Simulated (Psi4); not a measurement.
# SnS (SMILES [S][Sn]): BHLYP/def2-TZVP (core potential)

What is the energy change on altering one bond length of SnS at BHLYP/def2-TZVP (core potential)? 

Program for the calculation: Psi4 1.11.

28 further runs of the same task are left out: 25 that didn't finish, 3 set aside as unsound or not needed.

## Step 1: The structure to begin with

SnS has 2 atoms, charge 0, and is taken as a singlet. SMILES: `[S][Sn]`. Geometry: the measured bond length.

Bond lengths: S1–Sn2 2.209 Å.

## Step 2: Energy and gradient at BHLYP/def2-TZVP (core potential)

input.in reads:

```
memory 1600 mb

molecule m {
  0 1
  S      0.000000     0.000000     0.000000
  Sn     0.000000     0.000000     2.209026
  units angstrom
  symmetry c1
  no_reorient
  no_com
}

set basis def2-TZVP
set puream true
set e_convergence 1e-09
set d_convergence 1e-08
set scf_type pk
set dft_radial_points 99
set dft_spherical_points 590

E, wfn = gradient('bhhlyp', return_wfn=True)
oeprop(wfn, 'WIBERG_LOWDIN_INDICES', 'MAYER_INDICES', 'QUADRUPOLE', title='BHHLYP')
```

Run with:

```
$ psi4 -n 1 input.in input.out
```

input.out:

```text
[...]
    !!!  WARNING: ECP capability is in beta. Please check occupations closely.  !!!
[...]
  Running in c1 symmetry.
[...]
  Nuclear repulsion =   84.322401889267027
[...]
  Multiplicity = 1
[...]
  Nalpha       = 19
  Nbeta        = 19
[...]
    Number of basis functions: 87
[...]
 WARNING: Atomic UHF is not converging! Try casting from a smaller basis or call Rob at CCMST.
   -------------------------
[...]
   @RKS iter   1:  -612.30017005240154   -1.18955e+00   7.42057e-03 ADIIS/DIIS
[...]
   @RKS iter  12:  -612.47609044857609   -9.20863e-12   6.15708e-09 DIIS
[...]
    Orbital Energies [Eh]
    ---------------------
    Doubly Occupied:
       1A    -90.014902     2A     -8.296599     3A     -6.151048
       4A     -6.150585     5A     -6.150585     6A     -5.418790
       7A     -3.703614     8A     -3.703614     9A     -3.693675
      10A     -1.167295    11A     -1.167295    12A     -1.162380
      13A     -1.158623    14A     -1.158623    15A     -0.755243
      16A     -0.482912    17A     -0.304861    18A     -0.299259
      19A     -0.299259
[...]
  @RKS Final Energy:  -612.47609044857609
   => Energetics <=
    Nuclear Repulsion Energy =             84.3224018892670273
    One-Electron Energy =               -1095.0304853352436112
    Two-Electron Energy =                 420.8507424458224477
    DFT Exchange-Correlation Energy =     -22.6187494484219549
    Empirical Dispersion Energy =           0.0000000000000000
    VV10 Nonlocal Energy =                  0.0000000000000000
    Total Energy =                       -612.4760904485760875
[...]
  -Total Gradient:
     Atom            X                  Y                   Z
    ------   -----------------  -----------------  -----------------
       1        0.000000010695     0.000000000600    -0.006274111315
       2       -0.000000010694    -0.000000000600     0.006274202065
[...]
 Multipole Moments:
 ------------------------------------------------------------------------------------
     Multipole            Electronic (a.u.)      Nuclear  (a.u.)        Total (a.u.)
 ------------------------------------------------------------------------------------
 L = 1.  Multiply by 2.5417464519 to convert [e a0] to [Debye]
 Dipole X            :         -0.0000009            0.0000000           -0.0000009
 Dipole Y            :         -0.0000001            0.0000000           -0.0000001
 Dipole Z            :        -90.3708521           91.8379912            1.4671391
 Magnitude           :                                                    1.4671391
 L = 2.  Multiply by 1.3450342976 to convert [e a0^2] to [Debye ang]
 Quadrupole XX       :        -26.9964834            0.0000000          -26.9964834
 Quadrupole XY       :         -0.0000001            0.0000000           -0.0000001
[...]
```

Wall time 8.1 s (1 thread of Intel Xeon 6975P-C (Granite Rapids), shared host); peak memory 0.56 GiB.

## Step 3: The distorted shape at the same level

calc.in reads:

```
memory 1.6 GB

molecule mol {
  0 1
  S
  Sn 1 r2

  r2 = 4.8599
  symmetry c1
  no_reorient
  no_com
}

set {
  basis                def2-TZVP
  puream               true
  e_convergence        1e-09
  d_convergence        1e-08
  scf_type             pk
  dft_radial_points    99
  dft_spherical_points 590
}

e, wfn = gradient('bhhlyp', return_wfn=True)
oeprop(wfn, 'WIBERG_LOWDIN_INDICES', 'MULLIKEN_CHARGES', 'MAYER_INDICES', title='BHHLYP')
print_variables()
```

Run with:

```
$ psi4 -i calc.in -o calc.out -n 1
```

calc.out:

```text
[...]
    !!!  WARNING: ECP capability is in beta. Please check occupations closely.  !!!
[...]
  Running in c1 symmetry.
[...]
  Nuclear repulsion =   38.328026946200545
[...]
  Multiplicity = 1
[...]
  Nalpha       = 19
  Nbeta        = 19
[...]
    Number of basis functions: 87
[...]
 WARNING: Atomic UHF is not converging! Try casting from a smaller basis or call Rob at CCMST.
   -------------------------
[...]
   @RKS iter   1:  -611.52175078928644   -9.45768e-01   8.67791e-03 DIIS/ADIIS
[...]
   @RKS iter  42:  -612.18058104943043   -5.92308e-11   7.47654e-09 DIIS
[...]
    Orbital Energies [Eh]
    ---------------------
    Doubly Occupied:
       1A    -90.011463     2A     -8.287408     3A     -6.143278
       4A     -6.143278     5A     -6.137883     6A     -5.492336
       7A     -3.777924     8A     -3.770819     9A     -3.770819
      10A     -1.237678    11A     -1.235447    12A     -1.235447
      13A     -1.228688    14A     -1.228688    15A     -0.678741
      16A     -0.538864    17A     -0.246872    18A     -0.212780
      19A     -0.212780
[...]
  @RKS Final Energy:  -612.18058104943043
   => Energetics <=
    Nuclear Repulsion Energy =             38.3280269462005450
    One-Electron Energy =               -1001.8178137320996939
    Two-Electron Energy =                 373.8215741606035749
    DFT Exchange-Correlation Energy =     -22.5123684241348663
    Empirical Dispersion Energy =           0.0000000000000000
    VV10 Nonlocal Energy =                  0.0000000000000000
    Total Energy =                       -612.1805810494304296
[...]
 Multipole Moments:
 ------------------------------------------------------------------------------------
     Multipole            Electronic (a.u.)      Nuclear  (a.u.)        Total (a.u.)
 ------------------------------------------------------------------------------------
 L = 1.  Multiply by 2.5417464519 to convert [e a0] to [Debye]
 Dipole X            :          0.0000003            0.0000000            0.0000003
 Dipole Y            :          0.0000002            0.0000000            0.0000002
 Dipole Z            :         77.4722068          -73.4743947            3.9978120
 Magnitude           :                                                    3.9978120
[...]
  -Total Gradient:
     Atom            X                  Y                   Z
    ------   -----------------  -----------------  -----------------
       1        0.000000014757    -0.000000000140    -0.017255087044
       2       -0.000000014757     0.000000000139     0.017256684716
[...]
  Mulliken Charges: (a.u.)
   Center  Symbol    Alpha    Beta     Spin     Total
       1     S     8.21774  8.21774  0.00000 -0.43548
       2    SN    10.78226 10.78226  0.00000  0.43548
   Total alpha = 19.00000, Total beta = 19.00000, Total charge =  0.00000
  Mayer Bond Indices:
[...]
```

Run time: 10 s. Hardware: 1 thread of Intel Xeon 6975P-C (Granite Rapids), shared host; peak memory 0.52 GiB.

## Step 4: Outcome

Level: BHLYP/def2-TZVP (core potential).

| quantity | value |
| --- | --- |
| first shape: total energy | -612.47609 Eh |
| first shape: dipole moment | 3.73 D |
| first shape: HOMO energy | -8.14 eV |
| first shape: LUMO energy | -1.78 eV |
| first shape: HOMO–LUMO gap | 6.36 eV |
| first shape: largest force on an atom | 0.323 eV/Å |
| distorted shape: total energy | -612.18058 Eh |
| distorted shape: dipole moment | 10.16 D |
| distorted shape: HOMO energy | -5.79 eV |
| distorted shape: LUMO energy | -4.27 eV |
| distorted shape: HOMO–LUMO gap | 1.52 eV |
| distorted shape: largest force on an atom | 0.887 eV/Å |
| energy change with the S1–Sn2 bond stretched from 2.209 to 4.860 Å | 8.041 eV |

One bond (distorted shape) is far stretched, which a spin-restricted single reference describes badly; a broken-symmetry solution may lie lower. With the S1–Sn2 bond stretched from 2.209 to 4.860 Å the energy rises by 8.04 eV (776 kJ/mol). The first shape isn't relaxed at this level, so the change isn't measured from a minimum. A restricted reference can't describe the breaking bond well at this length. The largest force (first shape) is 0.32 eV/Å: the shape isn't a stationary point for this species at this level.
